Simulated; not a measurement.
# SrSi: the cost of one run

Computed with an electronic-structure code (DFT PBE, scalar-relativistic, plane waves, PAW, unless a step's input says otherwise).

### Step 1. The system as given

The structure is orthorhombic, space group Pmma (No. 51). Conventional cell: a = 4.040 Å, b = 4.830 Å, c = 29.834 Å, α = 90.00°, β = 90.00°, γ = 90.00°. Si (site symmetry mm2) is surrounded by 5 Sr at 3.26 to 3.33 Å. Around Sr (site symmetry mm2) lie 5 Si at 3.26 to 3.33 Å. Sr (site symmetry mm2) is surrounded by 7 Si at 3.26 to 3.36 Å. Around Si (site symmetry mm2) lie 2 Si at 2.51 Å and 7 Sr at 3.26 to 3.36 Å.

Coordinates:

```
CELL_PARAMETERS angstrom
4.04000 0.00000 0.00000
0.00000 4.83000 0.00000
0.00000 0.00000 29.83444
ATOMIC_POSITIONS crystal
Si 0.25000 0.50000 0.33518
Sr 0.75000 0.00000 0.36329
Sr 0.25000 0.50000 0.44683
Si 0.75000 0.00000 0.47494
Si 0.25000 0.00000 0.52506
Sr 0.75000 0.50000 0.55317
Sr 0.25000 0.00000 0.63671
Si 0.75000 0.50000 0.66482
```

Slab cut from the bulk at the bulk's listed lattice constants, lower half held.

### Step 2. Relaxing the atoms

File input.yaml:

```yaml
crystal:
  lattice:
    - [4.04, 0.0, 0.0]
    - [0.0, 4.83, 0.0]
    - [0.0, 0.0, 29.8344398465]
  atoms:
    - { symbol: Si, position: [0.25, 0.5, 0.3351830988] }
    - { symbol: Sr, position: [0.75, 0.0, 0.3632855141] }
    - { symbol: Sr, position: [0.25, 0.5, 0.4468332529] }
    - { symbol: Si, position: [0.75, 0.0, 0.4749356774] }
    - { symbol: Si, position: [0.25, 0.0, 0.5250643226] }
    - { symbol: Sr, position: [0.75, 0.5, 0.5531667471] }
    - { symbol: Sr, position: [0.25, 0.0, 0.6367144859] }
    - { symbol: Si, position: [0.75, 0.5, 0.6648169012] }
basis:
  ecutwfc: 420.0
  fft_grid_basis: typed
kpoints:
  mp_grid: { grid: [6, 6, 1] }
hamiltonian:
  xc: pbe
  pseudopotentials: { kind: paw }
scf:
  occupations: { method: gaussian, width: 0.1 }
output:
  forces: true
  eigenvalues: true
efield:
  axis: 3
  dipole_correction: true
  ramp_width: 0.04
relax:
  adjacent_minimum: "off"
  f_tol: 0.04
  max_steps: 40
  constraints: [{ sites: [0, 1, 2, 3] }]
```

Started as:

```
$ dft run input.yaml --threads 1 --pin off --max-ram 2211MiB --backend cpu --events-out ev --progress --plain --runs-dir out
```

**Question.** How long does this run take on 1 thread of Arm Neoverse N1, shared host, and how much memory does it need?

About 6.7 min, with a peak of 0.69 GiB.
